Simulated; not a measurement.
# CH3BF2: the cost of one run

The runs use an electronic-structure code, Gaussian basis; PBE0-D4/def2-TZVP structures, single points in def2-TZVPP, no counterpoise correction.

Levels: SPW92, PBE-D4, BLYP-D4, r2SCAN-D4, B97M-V, PBE0-D4, B3LYP-D4, r2SCAN0-D4, BHLYP-D4, CAM-B3LYP-D4, wB97X-V, wB97M-V, B2PLYP, PBE-QIDH, RPA on PBE, Hartree-Fock, MP2, CCSD, CCSD(T).

Cores are frozen in the correlated methods. B3LYP uses VWN-RPA correlation. B2PLYP carries no dispersion term here.

94 further runs of the same task are left out: 94 set aside as unsound or not needed.

**1. Where the work starts**

The complex: 10 atoms, charge 0, spin multiplicity 1.

Atoms are counted from 1 here; the program's logs count them from 0.

Bond lengths: B1–F3 1.327 Å, B1–F4 1.327 Å, B1–C6 1.555 Å, S2–H5 1.342 Å, S2–H7 1.342 Å, C6–H8 1.097 Å, C6–H9 1.090 Å, C6–H10 1.090 Å. Angles: F3–B1–F4 115.4°, F3–B1–C6 122.1°, F4–B1–C6 122.1°, H5–S2–H7 92.4°, B1–C6–H8 108.9°, B1–C6–H9 111.9°, B1–C6–H10 111.9°, H8–C6–H9 107.3°, H8–C6–H10 107.3°, H9–C6–H10 109.5°.

Coordinates:

```xyz
10

B    -0.0111   -0.8830    0.2581
S     1.2202    1.6206   -1.2364
F    -0.0475   -1.5347   -0.8977
F     1.1169   -1.0063    0.9469
H     2.3526    1.2102   -0.6450
C    -1.2580   -0.1572    0.8370
H     1.3600    0.7416   -2.2406
H    -1.8520   -0.8771    1.4126
H    -0.9800    0.6494    1.5159
H    -1.9009    0.2363    0.0493
```

Its parts: CH₃BF₂ holds atoms 1, 3, 4, 6, 8, 9, 10; H₂S holds atoms 2, 5, 7. Each part counts its atoms afresh in its own runs.

**2. Relaxing CH₃BF₂ alone**

Contents of relax-a/in.yaml:

```yaml
crystal:
  periodic: [false, false, false]
  atoms:
    - {symbol: B, position_ang: [-0.011110, -0.883012, 0.258142]}
    - {symbol: F, position_ang: [-0.047485, -1.534708, -0.897736]}
    - {symbol: F, position_ang: [1.116884, -1.006303, 0.946914]}
    - {symbol: C, position_ang: [-1.257955, -0.157192, 0.837004]}
    - {symbol: H, position_ang: [-1.852020, -0.877088, 1.412559]}
    - {symbol: H, position_ang: [-0.979980, 0.649409, 1.515866]}
    - {symbol: H, position_ang: [-1.900922, 0.236310, 0.049282]}
basis:
  gaussian: {orbitals: def2-TZVP}
hamiltonian: {xc: pbe0, dispersion: d4}
relax: {f_tol: 0.005, max_steps: 200}
```

Started as:

```bash
$ dft run in.yaml --threads 4 --pin off --events-out ev --progress --plain --max-ram 9574MiB
```

**Question.** How long does this run take on 4 threads of Intel Xeon at 2.50GHz, shared host?

About 17 s.
